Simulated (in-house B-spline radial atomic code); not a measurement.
**Ir⁵³⁺: binding energies from hole states**

How tightly is each shell of Ir⁵³⁺ bound, and how much do the other electrons relax when one leaves?

The numbers are computed with in-house B-spline radial atomic code version 1 (Dirac-Hartree-Fock, average of configuration, Fermi nucleus, basis-set limit), except any that are marked as measured or tabulated.

## (1) What is computed

| Property | Result |
| --- | --- |
| element | iridium (Z = 77) |
| charge | +53 |
| electrons | 24 |
| configuration | [Ar] 3d6 |
| Hamiltonian | Dirac-Coulomb |
| nucleus | Fermi, rms radius 5.403 fm |

The outer shells:

[Ar] 3d6
```
[Ar] core
3d [↑↓][↑ ][↑ ][↑ ][↑ ]
```

The boxes draw the filling by Hund's rule, which heavy ions in jj coupling don't follow; these runs average over all states of the configuration.

Input settings:

```ini
Z = 77
electrons = 24.0
configuration = [Ar] 3d6
hamiltonian = dirac
method = hf
spin_polarised = False
nucleus = fermi
rms_radius = 5.4032
mass_number = 193
atomic_mass = 192.962923753
speed_of_light = 137.035999084
```

From the earlier run of the reference: total energy -15381.753633 hartree. Levels, eight at most:

```csv
orbital,occupation,energy (eV),<r> (bohr)
2s1/2,2,-16800.6,0.07256
2p1/2,2,-16224.7,0.05991
2p3/2,4,-14578.4,0.06805
3s1/2,2,-6181.13,0.1825
3p1/2,2,-5935.25,0.1724
3p3/2,4,-5535.98,0.1855
3d3/2,2.4,-5185.83,0.1603
3d5/2,3.6,-5097.76,0.1643
```

## (2) The 1s hole

Changes to the settings of step 1:

```diff
@@ -1,4 +1,4 @@
 Z = 77
-electrons = 24.0
-configuration = [Ar] 3d6
+electrons = 23.0
+configuration = 1s1 2s2 2p6 3s2 3p6 3d6
 hamiltonian = dirac
```

Main fields of the result record, rounded:

```text
{
  "status": "converged",
  "scf [iteration, energy, orbital gradient]": [
    [1, -12362.4248471, 11.8],
    [2, -12444.2992892, 0.795],
    [3, -12444.9224432, 0.356],
    [4, -12445.0498863, 0.16],
    [5, -12445.0822808, 0.0168],
    [6, -12445.0825869, 3.13e-05],
    [7, -12445.0825869, 1.01e-06],
    [8, -12445.0825869, 2.63e-08]
  ],
  "energy [hartree]": {"total": -12445.0825869, "kinetic": 14251.7444846, "nuclear": -28516.8468622, "coulomb": 1975.08513625, "exact_exchange": -155.065345465},
  "breit [hartree]": {"gaunt": 9.517984, "retardation": -1.239028, "frequency_dependence": -0.2156901},
  "qed [hartree]": {"self_energy": 9.914958, "uehling": -1.888694, "wichmann_kroll": 0.07953182},
  "recoil [hartree]": 0.02555463,
  "total_with_corrections [hartree]": -12428.8879706,
  "orbitals [hartree, bohr; first row names the columns]": [
    ["name", "occ", "eps", "<r>"],
    ["1s1/2", 1.0, -2989.7075, 0.017397],
    ["2s1/2", 2.0, -632.7927, 0.07183],
    ["2p1/2", 2.0, -615.08012, 0.059025],
    ["2p3/2", 4.0, -551.79093, 0.06718],
    ["3s1/2", 2.0, -233.99023, 0.18028],
    ["3p1/2", 2.0, -225.66631, 0.16968],
    ["3p3/2", 4.0, -210.26433, 0.18277],
    ["3d3/2", 2.4, -197.41227, 0.15761],
    ["3d5/2", 3.6, -193.96834, 0.16169]
  ],
  "sum_r [bohr^k]": {"-1": 370.3712, "1": 2.939158, "2": 0.517439},
  "energy_minus_base [hartree]": 2936.67105,
  "energy_minus_base_with_corrections [hartree]": 2921.97401
}
```

Run time: 0.44 s. Hardware: 1 thread, shared host.

energy_minus_base is the energy less that of the reference run.

## (3) The 2s hole

Changes to the settings of step 2:

```diff
@@ -2,3 +2,3 @@
 electrons = 23.0
-configuration = 1s1 2s2 2p6 3s2 3p6 3d6
+configuration = 1s2 2s1 2p6 3s2 3p6 3d6
 hamiltonian = dirac
```

From the record:

```text
{
  "status": "converged",
  "scf [iteration, energy, orbital gradient]": [
    [1, -14694.5772892, 10.3],
    [2, -14764.259518, 1.02],
    [3, -14764.7510219, 0.461],
    [4, -14764.8523392, 0.209],
    [5, -14764.8783601, 0.0197],
    [6, -14764.8785888, 4.48e-05],
    [7, -14764.8785888, 7.24e-07]
  ],
  "energy [hartree]": {"total": -14764.8785888, "kinetic": 17004.4795111, "nuclear": -33675.8220194, "coulomb": 2097.88358501, "exact_exchange": -191.419665488},
  "breit [hartree]": {"gaunt": 18.91231, "retardation": -1.930725, "frequency_dependence": -0.4129878},
  "qed [hartree]": {"self_energy": 15.28817, "uehling": -3.012771, "wichmann_kroll": 0.1271053},
  "recoil [hartree]": 0.02765748,
  "total_with_corrections [hartree]": -14735.8798246,
  "orbitals [hartree, bohr; first row names the columns]": [
    ["name", "occ", "eps", "<r>"],
    ["1s1/2", 2.0, -2953.6457, 0.017436],
    ["2s1/2", 1.0, -628.85396, 0.072475],
    ["2p1/2", 2.0, -607.45594, 0.059619],
    ["2p3/2", 4.0, -546.27531, 0.067705],
    ["3s1/2", 2.0, -232.88269, 0.18093],
    ["3p1/2", 2.0, -224.37694, 0.17067],
    ["3p3/2", 4.0, -209.34361, 0.18358],
    ["3d3/2", 2.4, -197.09273, 0.15807],
    ["3d5/2", 3.6, -193.70552, 0.16209]
  ],
  "sum_r [bohr^k]": {"-1": 437.3841, "1": 2.897789, "2": 0.5159433},
  "energy_minus_base [hartree]": 616.875044,
  "energy_minus_base_with_corrections [hartree]": 614.982157
}
```

Wall time 0.4 s (1 thread, shared host).

## (4) The 2p1/2 hole

In configurations, a minus sign after the shell means j = l − 1/2 and a plus sign j = l + 1/2; the count of electrons follows.

Changes to the settings of step 3:

```diff
@@ -2,3 +2,3 @@
 electrons = 23.0
-configuration = 1s2 2s1 2p6 3s2 3p6 3d6
+configuration = 1s2 2s2 2p-1 2p+4 3s2 3p6 3d6
 hamiltonian = dirac
```

From the record:

```text
{
  "status": "converged",
  "scf [iteration, energy, orbital gradient]": [
    [1, -14713.7180094, 11.2],
    [2, -14785.5435488, 1.08],
    [3, -14786.0430049, 0.489],
    [4, -14786.1460717, 0.222],
    [5, -14786.1725813, 0.0203],
    [6, -14786.1728117, 5.27e-05],
    [7, -14786.1728117, 5.3e-07]
  ],
  "energy [hartree]": {"total": -14786.1728117, "kinetic": 17036.2084926, "nuclear": -33710.0138859, "coulomb": 2079.67582845, "exact_exchange": -192.043246863},
  "breit [hartree]": {"gaunt": 18.10077, "retardation": -1.824769, "frequency_dependence": -0.401811},
  "qed [hartree]": {"self_energy": 16.2063, "uehling": -3.184987, "wichmann_kroll": 0.1339939},
  "recoil [hartree]": 0.02952045,
  "total_with_corrections [hartree]": -14757.113787,
  "orbitals [hartree, bohr; first row names the columns]": [
    ["name", "occ", "eps", "<r>"],
    ["1s1/2", 2.0, -2957.0495, 0.017423],
    ["2s1/2", 2.0, -628.62058, 0.072231],
    ["2p1/2", 1.0, -610.21364, 0.059795],
    ["2p3/2", 4.0, -548.15568, 0.06759],
    ["3s1/2", 2.0, -233.2336, 0.18085],
    ["3p1/2", 2.0, -224.33464, 0.17046],
    ["3p3/2", 4.0, -209.584, 0.18337],
    ["3d3/2", 2.4, -197.05156, 0.15808],
    ["3d5/2", 3.6, -193.87986, 0.16188]
  ],
  "sum_r [bohr^k]": {"-1": 437.8303, "1": 2.907708, "2": 0.5168349},
  "energy_minus_base [hartree]": 595.580821,
  "energy_minus_base_with_corrections [hartree]": 593.748195
}
```

It took 0.4 s on 1 thread, shared host.

## (5) The 2p3/2 hole

Changes to the settings of step 4:

```diff
@@ -2,3 +2,3 @@
 electrons = 23.0
-configuration = 1s2 2s2 2p-1 2p+4 3s2 3p6 3d6
+configuration = 1s2 2s2 2p-2 2p+3 3s2 3p6 3d6
 hamiltonian = dirac
```

From the record:

```text
{
  "status": "converged",
  "scf [iteration, energy, orbital gradient]": [
    [1, -14776.4929712, 11.1],
    [2, -14845.9686792, 0.982],
    [3, -14846.4504646, 0.445],
    [4, -14846.5499039, 0.202],
    [5, -14846.5754722, 0.0186],
    [6, -14846.5756957, 5.56e-05],
    [7, -14846.5756957, 5.65e-07]
  ],
  "energy [hartree]": {"total": -14846.5756957, "kinetic": 17246.8216835, "nuclear": -33992.4831973, "coulomb": 2092.88513005, "exact_exchange": -193.799311999},
  "breit [hartree]": {"gaunt": 18.75035, "retardation": -1.8232, "frequency_dependence": -0.3177511},
  "qed [hartree]": {"self_energy": 16.15063, "uehling": -3.201141, "wichmann_kroll": 0.1347768},
  "recoil [hartree]": 0.02914617,
  "total_with_corrections [hartree]": -14816.8528883,
  "orbitals [hartree, bohr; first row names the columns]": [
    ["name", "occ", "eps", "<r>"],
    ["1s1/2", 2.0, -2954.2965, 0.017428],
    ["2s1/2", 2.0, -627.935, 0.072278],
    ["2p1/2", 2.0, -608.64615, 0.059593],
    ["2p3/2", 3.0, -547.58958, 0.067944],
    ["3s1/2", 2.0, -233.11569, 0.18094],
    ["3p1/2", 2.0, -224.49446, 0.17058],
    ["3p3/2", 4.0, -209.32455, 0.18334],
    ["3d3/2", 2.4, -197.19376, 0.15795],
    ["3d5/2", 3.6, -193.66175, 0.16212]
  ],
  "sum_r [bohr^k]": {"-1": 441.4989, "1": 2.901516, "2": 0.5163359},
  "energy_minus_base [hartree]": 535.177937,
  "energy_minus_base_with_corrections [hartree]": 534.009094
}
```

It took 0.4 s on 1 thread, shared host.

## (6) The 3s hole

Changes to the settings of step 5:

```diff
@@ -2,3 +2,3 @@
 electrons = 23.0
-configuration = 1s2 2s2 2p-2 2p+3 3s2 3p6 3d6
+configuration = 1s2 2s2 2p6 3s1 3p6 3d6
 hamiltonian = dirac
```

From the record:

```text
{
  "status": "converged",
  "scf [iteration, energy, orbital gradient]": [
    [1, -15089.6830143, 13.5],
    [2, -15154.0760814, 0.829],
    [3, -15154.554812, 0.372],
    [4, -15154.6528589, 0.167],
    [5, -15154.6778241, 0.0178],
    [6, -15154.6780572, 4.69e-05],
    [7, -15154.6780572, 4.4e-07]
  ],
  "energy [hartree]": {"total": -15154.6780572, "kinetic": 17515.4723269, "nuclear": -34648.9169865, "coulomb": 2182.34081456, "exact_exchange": -203.574212171},
  "breit [hartree]": {"gaunt": 19.85146, "retardation": -2.004682, "frequency_dependence": -0.4027793},
  "qed [hartree]": {"self_energy": 15.99089, "uehling": -3.150592, "wichmann_kroll": 0.1327526},
  "recoil [hartree]": 0.02849987,
  "total_with_corrections [hartree]": -15124.2325047,
  "orbitals [hartree, bohr; first row names the columns]": [
    ["name", "occ", "eps", "<r>"],
    ["1s1/2", 2.0, -2945.1407, 0.017436],
    ["2s1/2", 2.0, -623.11371, 0.072564],
    ["2p1/2", 2.0, -602.30028, 0.059864],
    ["2p3/2", 4.0, -541.68531, 0.067983],
    ["3s1/2", 1.0, -231.9343, 0.18174],
    ["3p1/2", 2.0, -222.49029, 0.17168],
    ["3p3/2", 4.0, -207.65524, 0.18469],
    ["3d3/2", 2.4, -195.39139, 0.15936],
    ["3d5/2", 3.6, -192.10709, 0.16335]
  ],
  "sum_r [bohr^k]": {"-1": 450.0234, "1": 2.806037, "2": 0.4907994},
  "energy_minus_base [hartree]": 227.075576,
  "energy_minus_base_with_corrections [hartree]": 226.629477
}
```

Wall time 0.4 s (1 thread, shared host).

## (7) The 3p1/2 hole

Changes to the settings of step 6:

```diff
@@ -2,3 +2,3 @@
 electrons = 23.0
-configuration = 1s2 2s2 2p6 3s1 3p6 3d6
+configuration = 1s2 2s2 2p6 3s2 3p-1 3p+4 3d6
 hamiltonian = dirac
```

From the record:

```text
{
  "status": "converged",
  "scf [iteration, energy, orbital gradient]": [
    [1, -15098.6885, 10.7],
    [2, -15163.1466523, 0.771],
    [3, -15163.6118651, 0.349],
    [4, -15163.7074226, 0.158],
    [5, -15163.731847, 0.0149],
    [6, -15163.7320693, 5.11e-05],
    [7, -15163.7320693, 3.69e-07]
  ],
  "energy [hartree]": {"total": -15163.7320693, "kinetic": 17527.9785629, "nuclear": -34663.6874308, "coulomb": 2176.23470009, "exact_exchange": -204.25790154},
  "breit [hartree]": {"gaunt": 19.67139, "retardation": -1.980388, "frequency_dependence": -0.4035047},
  "qed [hartree]": {"self_energy": 16.21475, "uehling": -3.192215, "wichmann_kroll": 0.1344046},
  "recoil [hartree]": 0.02900312,
  "total_with_corrections [hartree]": -15133.2586356,
  "orbitals [hartree, bohr; first row names the columns]": [
    ["name", "occ", "eps", "<r>"],
    ["1s1/2", 2.0, -2945.8377, 0.017434],
    ["2s1/2", 2.0, -623.64157, 0.072484],
    ["2p1/2", 2.0, -602.4266, 0.059918],
    ["2p3/2", 4.0, -542.09385, 0.067963],
    ["3s1/2", 2.0, -231.52561, 0.18183],
    ["3p1/2", 1.0, -223.17104, 0.17151],
    ["3p3/2", 4.0, -208.07006, 0.18456],
    ["3d3/2", 2.4, -195.27757, 0.15924],
    ["3d5/2", 3.6, -192.33318, 0.16327]
  ],
  "sum_r [bohr^k]": {"-1": 450.2157, "1": 2.81486, "2": 0.4938485},
  "energy_minus_base [hartree]": 218.021563,
  "energy_minus_base_with_corrections [hartree]": 217.603346
}
```

Run time: 0.4 s. Hardware: 1 thread, shared host.

## (8) The 3p3/2 hole

Changes to the settings of step 7:

```diff
@@ -2,3 +2,3 @@
 electrons = 23.0
-configuration = 1s2 2s2 2p6 3s2 3p-1 3p+4 3d6
+configuration = 1s2 2s2 2p6 3s2 3p-2 3p+3 3d6
 hamiltonian = dirac
```

From the record:

```text
{
  "status": "converged",
  "scf [iteration, energy, orbital gradient]": [
    [1, -15113.3014318, 12.4],
    [2, -15177.7948312, 0.748],
    [3, -15178.2656374, 0.337],
    [4, -15178.3622648, 0.151],
    [5, -15178.3869304, 0.0161],
    [6, -15178.3871571, 5.61e-05],
    [7, -15178.3871571, 3.34e-07]
  ],
  "energy [hartree]": {"total": -15178.3871571, "kinetic": 17579.2408149, "nuclear": -34735.9238775, "coulomb": 2183.2155359, "exact_exchange": -204.919630337},
  "breit [hartree]": {"gaunt": 19.81747, "retardation": -1.979684, "frequency_dependence": -0.3800598},
  "qed [hartree]": {"self_energy": 16.20392, "uehling": -3.196779, "wichmann_kroll": 0.1346232},
  "recoil [hartree]": 0.02886567,
  "total_with_corrections [hartree]": -15147.7587998,
  "orbitals [hartree, bohr; first row names the columns]": [
    ["name", "occ", "eps", "<r>"],
    ["1s1/2", 2.0, -2945.1197, 0.017435],
    ["2s1/2", 2.0, -623.28105, 0.0725],
    ["2p1/2", 2.0, -602.3537, 0.059857],
    ["2p3/2", 4.0, -541.59013, 0.068044],
    ["3s1/2", 2.0, -231.36307, 0.18187],
    ["3p1/2", 2.0, -222.74128, 0.17168],
    ["3p3/2", 3.0, -207.99314, 0.18457],
    ["3d3/2", 2.4, -195.39959, 0.15938],
    ["3d5/2", 3.6, -191.96521, 0.16334]
  ],
  "sum_r [bohr^k]": {"-1": 451.1539, "1": 2.803107, "2": 0.4891452},
  "energy_minus_base [hartree]": 203.366476,
  "energy_minus_base_with_corrections [hartree]": 203.103182
}
```

Wall time 0.45 s (1 thread, shared host).

Radial density 4πr²n(r) and radial functions P(r) = rR(r):

```csv
r (bohr),4πr²n,3p3/2,3d5/2
0.00116,11.70,0.0090,0.0000
0.00162,18.96,0.0168,0.0001
0.00226,29.81,0.0311,0.0003
0.00315,45.04,0.0568,0.0008
0.00439,64.47,0.1023,0.0021
0.00613,85.84,0.1813,0.0054
0.00855,103.4,0.3121,0.0135
0.0119,109.9,0.5152,0.0328
0.0166,103.3,0.8071,0.0780
0.0232,95.19,1.1671,0.1784
0.0323,105.4,1.4833,0.3805
0.0451,129.6,1.5275,0.7529
0.0629,127.2,0.9804,1.3310
0.0877,93.02,-0.2902,2.0271
0.122,84.84,-1.8139,2.5247
0.171,84.67,-2.5801,2.3957
0.238,40.30,-1.9742,1.5718
0.332,5.984,-0.8028,0.6162
0.463,0.1895,-0.1469,0.1180
0.646,0.0007404,-0.0091,0.0082
```

Clear maxima of the radial density (full grid of the record): 0.012, 0.053, 0.14 bohr.

## (9) The 3d hole

Changes to the settings of step 8:

```diff
@@ -2,3 +2,3 @@
 electrons = 23.0
-configuration = 1s2 2s2 2p6 3s2 3p-2 3p+3 3d6
+configuration = 1s2 2s2 2p6 3s2 3p6 3d5
 hamiltonian = dirac
```

From the record:

```text
{
  "status": "converged",
  "scf [iteration, energy, orbital gradient]": [
    [1, -15130.8986315, 10.7],
    [2, -15192.731539, 0.576],
    [3, -15193.1247565, 0.261],
    [4, -15193.2065142, 0.118],
    [5, -15193.2277764, 0.0115],
    [6, -15193.227946, 4.77e-05],
    [7, -15193.227946, 3.61e-07]
  ],
  "energy [hartree]": {"total": -15193.227946, "kinetic": 17599.5210834, "nuclear": -34762.6126276, "coulomb": 2177.38264162, "exact_exchange": -207.519043451},
  "breit [hartree]": {"gaunt": 19.95015, "retardation": -2.003716, "frequency_dependence": -0.3990155},
  "qed [hartree]": {"self_energy": 16.23545, "uehling": -3.196929, "wichmann_kroll": 0.1346414},
  "recoil [hartree]": 0.02901504,
  "total_with_corrections [hartree]": -15162.4783499,
  "orbitals [hartree, bohr; first row names the columns]": [
    ["name", "occ", "eps", "<r>"],
    ["1s1/2", 2.0, -2945.0034, 0.017437],
    ["2s1/2", 2.0, -623.79679, 0.072504],
    ["2p1/2", 2.0, -602.71719, 0.059865],
    ["2p3/2", 4.0, -542.14734, 0.067977],
    ["3s1/2", 2.0, -231.93884, 0.1817],
    ["3p1/2", 2.0, -222.99199, 0.17157],
    ["3p3/2", 4.0, -208.14929, 0.1845],
    ["3d3/2", 2.0, -195.82909, 0.15915],
    ["3d5/2", 3.0, -192.54107, 0.16313]
  ],
  "sum_r [bohr^k]": {"-1": 451.5005, "1": 2.823743, "2": 0.4973711},
  "energy_minus_base [hartree]": 188.525687,
  "energy_minus_base_with_corrections [hartree]": 188.383632
}
```

It took 0.38 s on 1 thread, shared host.

## (10) Binding energies

| hole | ΔSCF (eV) | with Breit, QED, recoil (eV) | −ε of the parent (eV) | −ε less ΔSCF (eV) |
| --- | --- | --- | --- | --- |
| 1s | 79910.9 | 79511.0 | 79956.6 | 45.72 |
| 2s | 16786.0 | 16734.5 | 16800.6 | 14.54 |
| 2p1/2 | 16206.6 | 16156.7 | 16224.7 | 18.12 |
| 2p3/2 | 14562.9 | 14531.1 | 14578.4 | 15.48 |
| 3s | 6179.04 | 6166.90 | 6181.13 | 2.09 |
| 3p1/2 | 5932.67 | 5921.29 | 5935.25 | 2.58 |
| 3p3/2 | 5533.88 | 5526.72 | 5535.98 | 2.09 |
| 3d | 5130.05 | 5126.18 | - | - |

Every ΔSCF value lies below −ε, since the other electrons relax into the hole: by 45.7 eV for 1s and 2.09 eV for 3p3/2. The difference of the 1s and 2p3/2 holes gives a Kα1 line at 64979.8 eV for this charge state (with Breit, QED and recoil). The spin-orbit splitting of the 2p hole is 1625.58 eV with those corrections. A dash stands where an open shell is averaged over j, so that no single parent level belongs to the hole. Values are for the free ion, measured from the vacuum level.
